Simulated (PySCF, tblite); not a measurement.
# C2H9B2F3N2: geometry, infrared bands and NMR shifts

Wanted: the infrared bands and NMR shifts of C2H9B2F3N2 (`FC(F)(F)C[NH+]1[BH2-][NH2+][BH2-]1`), by calculation.

The runs use tblite 0.8.0 and PySCF 2.14.0, with density-fitted response routines of our own; the level of theory stands in each step. All values are computed, except where a source is named. Atoms count from 0, in the outputs and in this text.

### Step 1. The starting structure

18 atoms, charge 0, multiplicity 1; geometry from: force field or distance geometry start.

Bonds of the start (Å): F0–C1 1.37, C1–F2 1.39, C1–F3 1.38, C1–C4 1.53, C4–N5 1.47, N5–B6 1.55, B6–N7 1.55, N7–B8 1.54, B8–N5 1.55, C4–H9 1.12, C4–H10 1.12, N5–H11 1.05, B6–H12 1.20, B6–H13 1.19, N7–H14 1.04, N7–H15 1.04, B8–H16 1.20, B8–H17 1.20.

### Step 2. Optimising the geometry with GFN2-xTB

Job settings and geometry (Å):

```
{"job": {"kind": "relax", "xc": "GFN2-xTB", "basis": "xTB"}, "charge": 0, "multiplicity": 1}
F     -3.397500     0.696600    -0.429600
C     -2.366100     0.121100     0.254800
F     -2.115200     0.847200     1.415600
F     -2.723700    -1.164600     0.606200
C     -1.114400     0.090100    -0.618500
N      0.023700    -0.550700     0.052700
B      1.310000    -0.590200    -0.812100
N      2.158900     0.338700     0.084500
B      0.887900     0.381100     0.944600
H     -0.877600     1.130600    -0.946100
H     -1.367300    -0.490000    -1.544100
H     -0.185900    -1.478700     0.497300
H      1.765900    -1.694900    -0.841500
H      1.161600    -0.131600    -1.905500
H      2.943700    -0.149900     0.550600
H      2.370500     1.249400    -0.363900
H      0.449000     1.500300     1.018800
H      1.067800    -0.098200     2.024600
```

Command:

```console
$ OMP_NUM_THREADS=1 python probes_run.py task.json out
```

The driver reads the jobs from task.json and runs them one after another.

The log of the run:

```text
step      E/eV     max force
  0    -855.94862    2.252
  1    -856.22433    1.095
  2    -856.35419    0.680
  3    -856.40074    0.459
  4    -856.42876    0.327
  5    -856.43910    0.281
  6    -856.44557    0.146
  7    -856.44927    0.134
  8    -856.45222    0.110
  9    -856.45420    0.102
 10    -856.45561    0.083
 11    -856.45645    0.062
 12    -856.45698    0.047
 13    -856.45745    0.050
 14    -856.45808    0.090
 15    -856.45888    0.104
 16    -856.45960    0.073
 17    -856.46004    0.039
 18    -856.46030    0.033
 19    -856.46055    0.041
 20    -856.46085    0.043
 21    -856.46115    0.035
 22    -856.46138    0.034
 23    -856.46155    0.029
 24    -856.46169    0.029
 25    -856.46183    0.027
 26    -856.46198    0.031
 27    -856.46213    0.038
 28    -856.46230    0.040
 29    -856.46248    0.037
 30    -856.46271    0.046
 31    -856.46302    0.046
 32    -856.46338    0.054
 33    -856.46376    0.063
 34    -856.46409    0.055
 35    -856.46436    0.039
 36    -856.46460    0.037
 37    -856.46481    0.035
 38    -856.46500    0.031
 39    -856.46518    0.031
 40    -856.46540    0.040
 41    -856.46561    0.042
 42    -856.46578    0.031
 43    -856.46589    0.023
 44    -856.46600    0.021
 45    -856.46613    0.026
 46    -856.46626    0.028
 47    -856.46638    0.031
 48    -856.46651    0.029
 49    -856.46664    0.028
 50    -856.46678    0.026
 51    -856.46688    0.024
 52    -856.46696    0.023
 53    -856.46704    0.021
 54    -856.46715    0.027
 55    -856.46727    0.028
 56    -856.46739    0.027
 57    -856.46750    0.024
 58    -856.46760    0.022
 59    -856.46769    0.024
 60    -856.46779    0.026
 61    -856.46792    0.032
 62    -856.46806    0.029
 63    -856.46821    0.030
 64    -856.46834    0.029
 65    -856.46846    0.029
 66    -856.46858    0.027
 67    -856.46870    0.032
 68    -856.46878    0.030
 69    -856.46885    0.021
 70    -856.46890    0.017
 71    -856.46896    0.016
 72    -856.46903    0.026
 73    -856.46909    0.025
 74    -856.46914    0.015
 75    -856.46919    0.015
 76    -856.46924    0.018
 77    -856.46930    0.027
 78    -856.46938    0.028
 79    -856.46947    0.024
 80    -856.46959    0.023
 81    -856.46972    0.025
 82    -856.46986    0.027
 83    -856.47001    0.030
 84    -856.47014    0.030
 85    -856.47028    0.023
 86    -856.47040    0.025
 87    -856.47050    0.020
 88    -856.47057    0.019
 89    -856.47062    0.016
 90    -856.47065    0.016
 91    -856.47068    0.018
 92    -856.47071    0.011
 93    -856.47073    0.009
```

Along the way: (not every step is listed)

| step | energy from step 0 (eV) | largest force (eV/Å) |
| --- | --- | --- |
| 0 | 0.0000 | 2.2524 |
| 1 | -0.2757 | 1.0945 |
| 2 | -0.4056 | 0.6796 |
| 3 | -0.4521 | 0.4586 |
| 4 | -0.4801 | 0.3269 |
| 5 | -0.4905 | 0.2809 |
| 6 | -0.4969 | 0.1458 |
| 7 | -0.5006 | 0.1343 |
| 8 | -0.5036 | 0.1104 |
| 16 | -0.5110 | 0.0725 |
| 24 | -0.5131 | 0.0287 |
| 32 | -0.5148 | 0.0537 |
| 40 | -0.5168 | 0.0398 |
| 48 | -0.5179 | 0.0289 |
| 56 | -0.5188 | 0.0271 |
| 64 | -0.5197 | 0.0291 |
| 72 | -0.5204 | 0.0265 |
| 80 | -0.5210 | 0.0233 |
| 88 | -0.5219 | 0.0194 |
| 89 | -0.5220 | 0.0158 |
| 90 | -0.5220 | 0.0160 |
| 91 | -0.5221 | 0.0185 |
| 92 | -0.5221 | 0.0112 |
| 93 | -0.5221 | 0.0093 |

Close pairs (by a distance rule), those that changed most:

| bond | before (Å) | after (Å) | change (Å) |
| --- | --- | --- | --- |
| C1–F2 | 1.392 | 1.334 | -0.058 |
| N5–B6 | 1.550 | 1.601 | +0.050 |
| N7–B8 | 1.535 | 1.585 | +0.050 |
| N5–B8 | 1.553 | 1.600 | +0.048 |
| N5–H11 | 1.050 | 1.014 | -0.036 |
| C1–F3 | 1.380 | 1.344 | -0.036 |
| B6–N7 | 1.545 | 1.581 | +0.035 |
| N7–H15 | 1.037 | 1.011 | -0.026 |

The final coordinates are the input of the step that follows.

### Step 3. Vibrational analysis with GFN2-xTB

Job settings and geometry (Å):

```
{"job": {"kind": "ir", "xc": "GFN2-xTB", "basis": "xTB"}, "charge": 0, "multiplicity": 1}
F     -3.485424     0.392450    -0.364586
C     -2.350602     0.094419     0.290944
F     -2.240966     0.979003     1.283570
F     -2.547352    -1.105634     0.863992
C     -1.155145     0.075290    -0.655910
N      0.031655    -0.461471    -0.025588
B      1.356513    -0.562332    -0.918097
N      2.198858     0.238493     0.153028
B      0.868563     0.449893     0.989099
H     -0.964104     1.101709    -0.977620
H     -1.446992    -0.523345    -1.528128
H     -0.195379    -1.359009     0.387420
H      1.716999    -1.684580    -1.045870
H      1.231566     0.043747    -1.928761
H      2.909093    -0.305517     0.624655
H      2.632691     1.087223    -0.184448
H      0.505766     1.576119     0.954224
H      0.925500    -0.030140     2.070417
```

The log of the run:

```text
mode    cm-1     km/mol
  1      37.5      0.46
  2      67.0     17.48
  3      84.8      2.24
  4     138.3     14.50
  5     255.3      1.24
  6     283.9      5.45
  7     337.3      3.87
  8     388.1     10.50
  9     473.7      9.39
 10     483.7      7.25
 11     552.2     19.34
 12     600.0     17.43
 13     675.5      4.37
 14     729.6      9.84
 15     742.1      0.52
 16     775.7     10.64
 17     811.5      2.43
 18     836.6     26.55
 19     852.7     10.66
 20     886.4      3.83
 21     912.7     40.55
 22     955.0    132.77
 23    1005.0     54.08
 24    1008.3     57.12
 25    1029.7     47.07
 26    1049.4    134.03
 27    1062.2    272.35
 28    1077.2      9.89
 29    1082.9    200.57
 30    1094.4    273.80
 31    1166.3     80.00
 32    1178.3    102.12
 33    1195.2    128.37
 34    1229.6    145.39
 35    1234.2     64.94
 36    1294.2     40.47
 37    1351.2     25.65
 38    1435.5      7.86
 39    1525.7     47.68
 40    2508.7    223.73
 41    2516.4    179.21
 42    2521.9    116.25
 43    2531.4    225.79
 44    2928.2     19.94
 45    2991.5      5.42
 46    3397.2      2.08
 47    3448.9      0.43
 48    3452.1      0.67
```

The strongest bands and the atoms that carry them (share of the mass-weighted mode):

| cm⁻¹ | km/mol | atoms |
| --- | --- | --- |
| 1049 | 134.0 | H11 33 %, H14 22 % |
| 1062 | 272.4 | C1 54 %, F0 14 %, H11 11 % |
| 1083 | 200.6 | H13 26 %, H12 23 %, B6 14 %, H16 10 % |
| 1094 | 273.8 | C1 28 %, H16 14 % |
| 1230 | 145.4 | H16 43 %, H17 42 % |
| 2509 | 223.7 | H12 88 % |
| 2516 | 179.2 | H13 86 % |
| 2531 | 225.8 | H16 82 % |

### Step 4. Shielding tensors: PBE0/pcSseg-1

Same as in step 3 but for these lines:

```diff
@@ -1,2 +1,2 @@
-{"job": {"kind": "ir", "xc": "GFN2-xTB", "basis": "xTB"}, "charge": 0, "multiplicity": 1}
+{"job": {"kind": "nmr", "xc": "PBE0", "basis": "pcSseg-1"}, "charge": 0, "multiplicity": 1}
 F     -3.485424     0.392450    -0.364586
```

With the program's defaults for keys left out, this is: GIAO PBE0/pcSseg-1 NMR shielding, non-relativistic, gas phase.

The log of the run:

```text
coarse grid: 15312 points
cycle   1  E = -539.6181756712  dE =  1.291e+00  |g| = 9.147e-01  |ddm| = 3.565e+00
cycle   2  E = -539.5002678161  dE =  1.179e-01  |g| = 1.318e+00  |ddm| = 1.193e+00
cycle   3  E = -539.7732285092  dE = -2.730e-01  |g| = 7.172e-02  |ddm| = 6.584e-01
cycle   4  E = -539.7742300489  dE = -1.002e-03  |g| = 3.314e-02  |ddm| = 8.566e-02
cycle   5  E = -539.7744773951  dE = -2.473e-04  |g| = 4.752e-03  |ddm| = 3.060e-02
cycle   6  E = -539.7744819624  dE = -4.567e-06  |g| = 2.169e-03  |ddm| = 6.648e-03
final grid: 149976 points
cycle   7  E = -539.8358029226  dE = -7.748e-05  |g| = 1.173e-02  |ddm| = 3.727e-02
cycle   8  E = -539.8357822761  dE =  2.065e-05  |g| = 1.589e-02  |ddm| = 2.163e-02
cycle   9  E = -539.8358328929  dE = -5.062e-05  |g| = 9.838e-04  |ddm| = 1.159e-02
cycle  10  E = -539.8358330910  dE = -1.981e-07  |g| = 2.612e-04  |ddm| = 8.299e-04
cycle  11  E = -539.8358331023  dE = -1.125e-08  |g| = 9.583e-05  |ddm| = 2.106e-04
cycle  12  E = -539.8358331039  dE = -1.620e-09  |g| = 2.342e-05  |ddm| = 7.258e-05
cycle  13  E = -539.8358331040  dE = -9.709e-11  |g| = 5.036e-06  |ddm| = 1.909e-05
converged SCF energy = -539.8358331040

GIAO shielding tensors (ppm)
atom      isotropic    diamagn.    paramagn.     s11        s22        s33       span
  0 F      255.667     468.608    -212.941    167.676    254.080    345.245    177.569
  1 C       52.948     244.138    -191.190     50.167     53.313     55.365      5.198
  2 F      259.162     474.495    -215.333    173.587    264.410    339.490    165.903
  3 F      265.370     474.748    -209.378    173.412    272.385    350.312    176.899
  4 C      128.894     246.653    -117.760    110.046    122.930    153.705     43.658
  5 N      238.362     324.163     -85.800    224.034    230.509    260.544     36.510
  6 B      112.447     190.938     -78.491     97.048    107.479    132.814     35.766
  7 N      246.183     318.869     -72.686    236.719    238.033    263.797     27.078
  8 B      111.320     192.385     -81.065     97.321    105.199    131.439     34.117
  9 H       28.386      30.259      -1.873     24.781     28.820     31.556      6.775
 10 H       28.522      29.124      -0.602     23.968     28.264     33.334      9.365
 11 H       29.363      34.954      -5.591     21.024     29.165     37.901     16.877
 12 H       28.294      30.954      -2.660     24.510     28.481     31.890      7.379
 13 H       28.646      31.133      -2.487     24.775     29.315     31.847      7.073
 14 H       29.829      29.800       0.030     23.361     25.875     40.253     16.892
 15 H       29.872      30.317      -0.446     22.938     26.544     40.134     17.196
 16 H       28.516      32.200      -3.685     23.926     30.183     31.438      7.513
 17 H       28.297      31.897      -3.601     24.330     29.212     31.347      7.017
```

Run time: 62 s. Hardware: 1 thread of Arm Neoverse N1, shared host; peak memory 0.86 GiB.

The references, computed at this level on geometries of the same kind, shield at (ppm): 1H TMS 31.72, 13C TMS 186.9, 19F CFCl3 170.9, 15N NH3 267.7, 11B BF3·OEt2 100.1. Their shielding less the atom's gives the shift. The references are single molecules in the gas phase, so shifts against H2O, NH3, PH3, H3PO4 or CFCl3 are not on the usual liquid scales and can be off by tens of ppm. Atoms listed in one row are averaged.

| atoms | environment | σ (ppm) | δ (ppm) | δ scaled to CDCl3 |
| --- | --- | --- | --- | --- |
| C1 | CF3 carbon | 52.9 | 134.0 | 128.8 |
| C4 | sp3 CH2 bonded to N | 128.9 | 58.0 | 54.7 |
| H12, H17 | hydrogen on a boron bonded to 2 N, in a 4-membered ring | 28.30 | 3.42 | – |
| H9, H10 | hydrogen on an sp3 CH2 bonded to N | 28.45 | 3.26 | 3.18 |
| H13, H16 | hydrogen on a boron bonded to 2 N, in a 4-membered ring | 28.58 | 3.14 | – |
| H11 | hydrogen on a donor nitrogen of a Lewis adduct | 29.36 | 2.35 | – |
| H14 | hydrogen on a donor nitrogen of a Lewis adduct | 29.83 | 1.89 | – |
| H15 | hydrogen on a donor nitrogen of a Lewis adduct | 29.87 | 1.85 | – |
| F0, F2, F3 | fluorine of a CF3 group | 260.1 | -89.1 | – |
| N5 | donor nitrogen of a Lewis adduct | 238.4 | 29.4 | – |
| N7 | donor nitrogen of a Lewis adduct | 246.2 | 21.5 | – |
| B6, B8 | boron bonded to 2 N, 2 H, in a 4-membered ring | 111.9 | -11.8 | – |

The scaled column applies a straight-line fit of computed shieldings to shifts measured in CDCl3, and one for carbons that bear F (root-mean-square error 0.16 ppm for H, 1.9 ppm for C).

The run also stored atomic charges by several schemes (e):

| atoms | Mulliken | IAO | Hirshfeld | ESP fit |
| --- | --- | --- | --- | --- |
| F0, F2, F3 | -0.27 | -0.28 | -0.09 | -0.21 |
| C1 | 0.78 | 0.80 | 0.26 | 0.66 |
| C4 | -0.05 | -0.19 | -0.03 | -0.58 |
| N5 | -0.58 | -0.29 | -0.09 | 0.17 |
| B6, B8 | 0.07 | -0.10 | 0.03 | 0.03 |
| N7 | -0.45 | -0.42 | -0.13 | -0.40 |

Mayer bond orders: F0–C1 1.00, C1–F2 1.02, C1–F3 0.98, C1–C4 1.02, C4–N5 0.94, N5–B6 0.68, B6–N7 0.75, N7–B8 0.73, B8–N5 0.68.

Ring of atoms N5, B6, N7, B8: NICS(0) -4.8, NICS(1) -0.3, NICS(1)zz 2.4 ppm (means of both faces).

### Step 5. What came out

| quantity | value |
| --- | --- |
| strongest single infrared mode (GFN2-xTB) | 1094 cm⁻¹, 274 km/mol |
| zero-point energy (GFN2-xTB) | 83.2 kcal/mol |
| 13C shifts against TMS (PBE0/pcSseg-1) | 134.0, 58.0 ppm |
| 1H shifts against TMS (PBE0/pcSseg-1, means over atoms taken as alike) | 3.42, 3.26, 3.14, 2.35, 1.89, 1.85 ppm |
| 19F shifts against CFCl3 (PBE0/pcSseg-1, means over atoms taken as alike) | -89.1 ppm |
| 15N shifts against NH3 (PBE0/pcSseg-1) | 29.4, 21.5 ppm |
| 11B shifts against BF3·OEt2 (PBE0/pcSseg-1, means over atoms taken as alike) | -11.8 ppm |

Relaxing lowered the energy by 0.522 eV in 93 steps; the close pair that moved most is C1–F2, from 1.392 to 1.334 Å. All 48 modes are real, so the xTB geometry is a minimum. The strongest single mode, at 1094 cm⁻¹, is spread over many atoms; the largest shares are those of C1, H16. Unscaled tight-binding wavenumbers are off by several per cent, some by more. Its intensities can rank the bands wrongly. At PBE0/pcSseg-1: The widest tensor belongs to F0, F2, F3: span 173 ppm, with a paramagnetic part of -213 ppm.
